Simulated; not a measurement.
# N on GdO (110), part 3 of 4

This session takes GdO and sets out to prepare the clean (110) slab, then compare the adsorption sites of N.

DFT PBE+U, scalar-relativistic, plane waves, PAW. Earlier steps stand in the parts before.

## (6) N put at a top (Gd) site

input.yaml reads:

```yaml
crystal:
  lattice:
    - [3.8164450272, 0.0, 0.0]
    - [0.0, 5.3972683175, 0.0]
    - [0.0, 0.0, 24.7246675408]
  atoms:
    - { symbol: Gd, position: [0.5, 0.5, 0.3437862203], spin: 7.73 }
    - { symbol: O, position: [0.0, 0.75, 0.3437862203] }
    - { symbol: Gd, position: [0.0, 0.0, 0.420965115], spin: 7.67 }
    - { symbol: O, position: [0.5, 0.25, 0.420965115] }
    - { symbol: Gd, position: [0.5, 0.4911649736, 0.4995483099], spin: 7.63 }
    - { symbol: O, position: [0.0, 0.7576711524, 0.4977179126] }
    - { symbol: Gd, position: [0.0, 0.0093347609, 0.5700391203], spin: 7.61 }
    - { symbol: O, position: [0.5, 0.2079225082, 0.5645271074] }
    - { symbol: "N", position: [0.0, 0.0093347609, 0.6784328932], spin: 3.0 }
basis:
  ecutwfc: 420
kpoints:
  mp_grid: { grid: [7, 5, 1] }
hamiltonian:
  xc: pbe
  hubbard: { sites: [{ species: Gd, l: f, u_eff: 6.0 }] }
scf:
  occupations: { method: gaussian, width: 0.1 }
  lower_state_search: "off"
output:
  forces: true
  eigenvalues: true
  populations: true
  write_density: true
  write_potential: true
  elf: true
  volumetric_format: npy
magnetization:
  spin_polarized: true
relax:
  adjacent_minimum: "off"
  f_tol: 0.03
  max_steps: 70
  constraints: [{ sites: [0, 1, 2, 3] }]
efield:
  axis: 3
  dipole_correction: true
  ramp_width: 0.04
```

Launch:

```console
> dft run input.yaml --threads 4 --pin off --max-ram 10240MiB --backend cpu --events-out ev --progress --plain --runs-dir out
```

The program printed:

```text
Warning: RAYON_NUM_THREADS=4 ignored (pool sized by the plan → 4); use --threads N
Gd: projections on atomic orbitals take those of the free atom [Kr 4d10] 4f7 5s2 5p6 5d1 6s2, of charge +0.00 (hamiltonian.pseudopotentials.projection_atoms); the dataset's partial waves leave at most 2.5e-4 of an orbital's norm unspanned inside its sphere
O: projections on atomic orbitals take those of the free atom [He] 2s2 2p4, of charge +0.00 (hamiltonian.pseudopotentials.projection_atoms); the dataset's partial waves leave at most 1.9e-8 of an orbital's norm unspanned inside its sphere
N: projections on atomic orbitals take those of the free atom [He] 2s2 2p3, of charge +0.00 (hamiltonian.pseudopotentials.projection_atoms); the dataset's partial waves leave at most 9.3e-9 of an orbital's norm unspanned inside its sphere
Engine: dft, aarch64-unknown-linux-gnu
Pseudopotentials: kind: paw
Pseudopotential: Gd, paw, valence charge 18, recommended cutoff 420 eV (normal), Gd.paw
Pseudopotential: O, paw, valence charge 6, recommended cutoff 420 eV (normal), O.paw
Pseudopotential: N, paw, valence charge 5, recommended cutoff 420 eV (normal), N.paw
Functional definition: PBE
  parameter kappa = 0.804
  parameter beta = 0.06672455060314922
  exchange = pbe_x(kappa = kappa, mu = beta*pi^2/3)
  correlation = pbe_c(beta = beta)
Crystal: 9 atoms, lattice volume = 509.288 Å³
Basis set: ecut = 420 eV, 9909 PW (Γ), exchange–correlation on 54×80×360 points (8 copies of the dense FFT grid, shifted against one another)
Bands: 81, of which v1, the nominal top of the filled ones, is band 51 counted from 1 (50 counted from 0)
Symmetry: 2 space group operations
k-points: 12 of 35 (time reversal used)
Non-local potential: Gd, projectors of the file, l = 0: 3, l = 1: 2, l = 2: 2, l = 3: 3
Non-local potential: O, projectors of the file, l = 0: 2, l = 1: 2, l = 2: 1
Non-local potential: N, projectors of the file, l = 0: 2, l = 1: 2, l = 2: 1
PAW form: soft (Blöchl's): semilocal exchange-correlation on the pseudo side does not see the compensation charge
PAW one-centre angular grid: Gd, 590 points (default); XC on 64 Gauss nodes
PAW one-centre angular grid: O, 110 points (default); XC on 64 Gauss nodes
PAW one-centre angular grid: N, 110 points (default); XC on 64 Gauss nodes
Initial density: superposition of atomic densities (neutral atoms: chi_scale 0, normalization atom)
Starting moments: Σ|m| = 33.64 μB on 5 of 9 sites
Initial wavefunctions: pseudopotential atomic-orbital guess
Functional: x = pbe(κ = 0.804, μ = 0.2195149727645171), c = pbe(β = 0.06672455060314922)
SCF iter   1: F=—  HF=-39988.895053 eV  |F-HF|=—  |Δ(HF+E_count)|=         —  Δρ=1.50e-1 (↑1.20e-1 ↓1.50e-1)  dr2=5.76e1  dr2_m=7.68e1  M=32.235 μB ∫|m|=32.541 μB  β_m=0.30  ethr=3.10e-3  p=0.000 e·Å  D=1.31e-7 V/Å  ΔV_dip=-0.00 eV  dr2_dipole=4.43e0  V_vac-E_F(+/−)=5.71/5.71 eV  ⟨swp⟩=6.9  Hψ=7604  notcnv=0  defer=1
efield: sawtooth ramp at fractional position 0.9911 (placed from the atoms, in the widest stretch of the axis that holds none; the zero of the levels goes with the place), width 0.0400; the density the first Hamiltonian is built on has a dipole p = 0.000 e·Å; the dipole correction subtracts the counter field D = 1.31e-7 V/Å, which shifts the + side's vacuum level by -0.00 eV against the − side's; the planar-averaged density in the ramp window peaks in size at 4.8e-7 e/Å³
preconditioner: auto → none  [metal: Δε(μ)=0.084 eV  Ē_g=13.880 eV  σ=0.100 eV  W_gap=0.45  n_scr=84 (ndim 8)  ℏωp=15.3 eV  f_vac=0.578  D(μ)=4.89/eV (n_scr^D=20)  sad-step TF]
SCF iter   2: F=—  HF=-39983.917820 eV  |F-HF|=—  |Δ(HF+E_count)|=    4.98e0  Δρ=1.02e-1 (↑8.70e-2 ↓1.02e-1)  dr2=1.36e1  dr2_m=4.04e1  M=32.613 μB ∫|m|=33.058 μB  β_m=0.30  ethr=3.10e-3  p=-0.000 e·Å  D=-4.25e-6 V/Å  ΔV_dip=0.00 eV  dr2_dipole=1.90e0  V_vac-E_F(+/−)=5.49/5.49 eV  ⟨swp⟩=3.3  Hψ=4667  notcnv=0  defer=179  κ⁻¹=1.0e0(r=1)
[... 29 lines left out ...]
SCF converged after 11 iterations
Stability not checked: this state was not tested for a lower state beside it, because the mixer in use, unlike msr1, does not test its closes by its own steps (another_mixer; see scf.mixing.algorithm and scf.lower_state_search)
Magnetization: 28.7637 μB (64.8818 up, 36.1182 down)
Absolute magnetization: 29.4953 μB (∫|ρ↑−ρ↓|, with the PAW one-centre terms)
Spin contamination: 0.0785 ħ² per cell (⟨S²⟩ above its minimum at these occupations)
Per-site moments (μB) at R_I (Å): [(6.979301232298157, 0.9640478661849974), (-0.03869264998189949, 0.9640478661849977), (6.734148902782958, 0.8432998897924064), (-0.053224474305901305, 0.9640478661849974), (6.858306313073323, 0.9406242071635268), (-0.05630918035518218, 0.8432998897924064), (6.80735142660964, 0.8976508091201604), (-0.04318989641431553, 0.8976508091201604), (-0.14559731912553475, 0.9195835486023385)]
Free energy (F): -39992.372029 eV
Harris-Foulkes:  -39992.372029 eV  (|F-HF|=4.07e-9)
Internal energy: -39992.358848 eV  (E = F + TS)
E sigma→0 (E₀):  -39992.365438 eV
Entropy (-TS):   -0.013181 eV (-1.465 meV/atom)
Fermi energy:    1.632348 eV
Dipole field:    D = 0.003246 V/Å  (p = 0.009135 e·Å, saw-weighted, corrected)
Work function:   Φ+ = 3.1386 eV   Φ− = 3.2189 eV
Levels:          The Fermi level and band energies are counted from a zero that moves with the ramp; work functions are not
--- Per-component energies (eV) ---
  E_band       = -1207.535462
  E_kinetic    = 2441.316507
  E_local      = -100548.635254  (includes V_loc(G=0)·N_el)
  E_nonlocal   = 1380.845278
  E_hartree    = 48818.328272
  E_xc         = -1292.415934
  E_vxc        = -1469.426953  (∫ρ·V_xc dr)
  E_hubbard    = 0.583292  (on-site DFT+U / exact-exchange correction)
  E_vhub       = -83.263412  (the Hubbard potential's part of the band-sum identity)
  E_paw        = -26548.240297  (= ΣΔE_a)
  E_vpaw       = -565.418355  (= ΣTr[D̂ρ^β])
  E_aug_tail   = 0.009755  (compensation charges beyond the density's cutoff)
  E_efield     = 0.000015  (sawtooth field / dipole correction)
  E_vefield    = 0.378837  (∫n·V_field dr)
  E_ewald      = 35755.849518
  E_smearing   = -0.013181  (= −TS)
  E_closure    = 0.000000  (closes the sum)
  Σ components = -39992.372029   (vs F -39992.372029, Δ=0.00e0)
--- Forces (eV/Å), atoms counted from 1 ---
  atom   1  Gd     0.00000000     1.26346466     1.08324776
  atom   2  O      0.00000000    -1.45765832     0.54990237
  atom   3  Gd    -0.00000000     0.09191937    -0.53319244
  atom   4  O     -0.00000000     0.09122846    -1.09035698
  atom   5  Gd    -0.00000000     0.01353740     0.00612934
  atom   6  O      0.00000000     0.01360695    -0.00621933
  atom   7  Gd     0.00000000    -0.00577378     0.01231167
  atom   8  O      0.00000000    -0.01265411    -0.01678677
  atom   9  N     -0.00000000     0.00220906    -0.00506195
  max |Σ_I F_I| component: 1.20e-4 eV/Å
--- Band table (eV; the first three rows and the last of 24) ---
[... 4 lines left out ...]
Occupation matrices written to <dir>
--- Relaxed structure (28 steps of the walk, 27 accepted, 0 SCFs on fresh bases) ---
  F+E_penalty+E_count = -39992.37202862 eV   max|allowed force component| = 1.679e-2 eV/Å
  atoms:
    - { symbol: Gd, position: [0.49999999999999994, 0.49999999999999994, 0.3437862203] }
    - { symbol: O, position: [0.0, 0.7499999999999999, 0.3437862203] }
    - { symbol: Gd, position: [0.0, 0.0, 0.420965115] }
    - { symbol: O, position: [0.49999999999999994, 0.24999999999999997, 0.420965115] }
    - { symbol: Gd, position: [0.49999999999999994, 0.44841220391100106, 0.5199390833100461] }
    - { symbol: O, position: [-1.5333654021327127e-17, 0.7189546398099419, 0.47639905245326236] }
    - { symbol: Gd, position: [-4.683333476829054e-19, -0.0902149918504593, 0.5693879817568048] }
    - { symbol: O, position: [0.49999999999999994, 0.03297917267567488, 0.5367274208483969] }
    - { symbol: N, position: [-7.638210690362695e-17, -0.5030498879303397, 0.5722364541433528] }
--- Löwdin populations: 9 sites ---
  site symbol       q [e]    m [muB]
     0     Gd     17.1555     7.7018
     1      O      6.6816    -0.0359
     2     Gd     17.0720     7.1583
     3      O      6.6795    -0.0533
     4     Gd     17.1345     7.1007
     5      O      6.6088    -0.0516
     6     Gd     17.0840     7.0956
     7      O      6.5932    -0.0396
     8      N      5.7124    -0.1729
  spilling = 0.002756 (of n_electrons = 101.000000)
```

Wall time 22 min (4 threads of Arm Neoverse V2, shared host); peak memory 1.9 GiB.

The steps of the relaxation:

```
step  E - E(step 1) (eV/cell)  largest force component (eV/Å)
   1                   0.0000                          1.8281
   2                  -0.5487                          0.6294
   3                  -0.7238                          0.4891
   4                  -0.8472                          0.3246
   5                  -0.9303                          0.3114
   6                  -1.0350                          0.7040
   7                  -1.1773                          0.9592
   8                  -1.3396                          0.5412
   9                  -1.5290                          0.5868
  10                  -1.7051                          0.8165
  11                  -1.9217                          0.8031
  12                  -2.2152                          1.0481
  13                  -2.6232                          1.3566
  14                  -3.1734                          1.9116
  15                  -3.9299                          2.1678
  16                  -4.5459                          1.4953
  17                  -4.8323                          0.4013
  18                  -4.8770                          0.1452
  19                  -4.8938                          0.2628
  20                  -4.9167                          0.1584
  21                  -4.9433                          0.1909
  22                  -4.9695                          0.2152
  23                  -4.9807                          0.2210
  24                  -4.9688                          0.3794
  25                  -4.9929                          0.1905
  26                  -4.9947                          0.1379
  27                  -4.9991                          0.0340
  28                  -4.9994                          0.0168
```

Step 1 is the start. Step 24 was tried and not accepted.

From the log: work function 3.14 eV (top face), 3.22 eV (bottom face); dipole along +c 0.009 e·Å per cell.

Plane-averaged electrostatic potential energy of an electron across the slab, counted from the Fermi level:

z (Å), V (eV) and a bar:
```
     2.75       3.22 ##############################
     3.02       3.22 ##############################
     3.57       3.22 ##############################
     3.85       3.22 ##############################
     4.12       3.21 ##############################
     4.40       3.21 ##############################
     4.94       3.19 ##############################
     5.22       3.18 ##############################
     5.49       3.15 ##############################
     6.04       3.02 ##############################
     6.32       2.88 #############################
     6.59       2.66 #############################
     6.87       2.30 ############################
     7.42       0.62 ########################
     7.69      -1.53 ####################
     7.97      -4.93 ############
     8.52      -9.65 ##
     8.79      -8.55 ####
     9.07      -5.86 ##########
     9.34      -3.71 ###############
     9.89      -6.08 ##########
    10.16      -8.46 ####
    10.44      -9.08 ###
    10.99      -3.99 ##############
    11.26      -2.11 ##################
    11.54      -2.17 ##################
    11.81      -2.90 #################
    12.36      -4.47 #############
    12.64      -6.01 ##########
    12.91      -8.45 ####
    13.46     -10.48 
    13.74     -10.09 #
    14.01      -9.57 ##
    14.29      -8.32 #####
    14.83      -1.30 ####################
    15.11       1.08 #########################
    15.38       2.13 ############################
    15.93       2.85 #############################
    16.21       2.98 #############################
    16.48       3.05 ##############################
    16.76       3.09 ##############################
    17.31       3.12 ##############################
    17.58       3.13 ##############################
    17.86       3.13 ##############################
    18.41       3.14 ##############################
    18.68       3.14 ##############################
    18.96       3.14 ##############################
    19.23       3.14 ##############################
    19.78       3.14 ##############################
    20.05       3.14 ##############################
```

Site by site:

```tsv
atom	moment in the atom's sphere (μB)	Löwdin electrons
Gd1	6.98	17.16
O2	-0.04	6.68
Gd3	6.73	17.07
O4	-0.05	6.68
Gd5	6.86	17.13
O6	-0.06	6.61
Gd7	6.81	17.08
O8	-0.04	6.59
N9	-0.15	5.71
```

The Löwdin counts miss 0.28 of the 101 electrons, which the atomic orbitals do not span, so they are no charges.

Density in a lattice plane of the grid's cell (edges 5.40 and 24.72 Å, at 0.000 of the third edge), which holds O and Gd and N.

Ten even steps from ' ' (0.00 e/Å³) to '@' (6.57 e/Å³):
```
            
            
            
            
            
            
            
::    ..  ::
++    ::  **
        ::..
==      ....
@@..      ..
        ==++
            
            
            
            
            
            
            
```
Columns run along the first of these edges and rows up along the second, over one cell in 6 and 20 even steps from the bottom left corner. Atoms in the plane (fractional): O at (0.75, 0.34), Gd at (0.00, 0.42), O at (0.72, 0.48), Gd at (0.91, 0.57), N at (0.50, 0.57).

ELF in the same plane.

Values, 12 rows by 6 columns:
```
0.00 0.00 0.00 0.00 0.00 0.00
0.00 0.00 0.00 0.00 0.00 0.00
0.00 0.00 0.00 0.00 0.00 0.00
0.00 0.04 0.17 0.25 0.24 0.02
0.84 0.11 0.79 0.42 0.44 0.80
0.07 0.06 0.10 0.12 0.82 0.74
0.19 0.68 0.02 0.02 0.08 0.58
0.21 0.35 0.40 0.25 0.80 0.81
0.02 0.45 0.72 0.41 0.05 0.02
0.00 0.01 0.02 0.02 0.00 0.00
0.00 0.00 0.00 0.00 0.00 0.00
0.00 0.00 0.00 0.00 0.00 0.00
```
Columns run along the first of these edges and rows up along the second, over one cell in 6 and 12 even steps from the bottom left corner. Atoms in the plane (fractional): O at (0.75, 0.34), Gd at (0.00, 0.42), O at (0.72, 0.48), Gd at (0.91, 0.57), N at (0.50, 0.57).

Both are smooth fields of the valence electrons: close to the nuclei they are not physical.

Spin density (up less down) in a lattice plane of the grid's cell (edges 5.40 and 24.72 Å, at 0.000 of the third edge), which holds O and Gd and N.

Ten even steps from ' ' (-0.08 e/Å³) to '@' (4.11 e/Å³):
```
            
            
            
            
            
            
            
            
--        ==
            
::          
@@          
            
            
            
            
            
            
            
            
```
Columns run along the first of these edges and rows up along the second, over one cell in 6 and 20 even steps from the bottom left corner. Atoms in the plane (fractional): O at (0.75, 0.34), Gd at (0.00, 0.42), O at (0.72, 0.48), Gd at (0.91, 0.57), N at (0.50, 0.57).

Outside the cores ELF peaks at 0.84 in the shell around O, 0.6 Å from O; 0.84 in the shell around N, 0.7 Å from N; 0.84 outside the outer layer, 2.6 Å from Gd.

(Continued in part 4 of 4.)
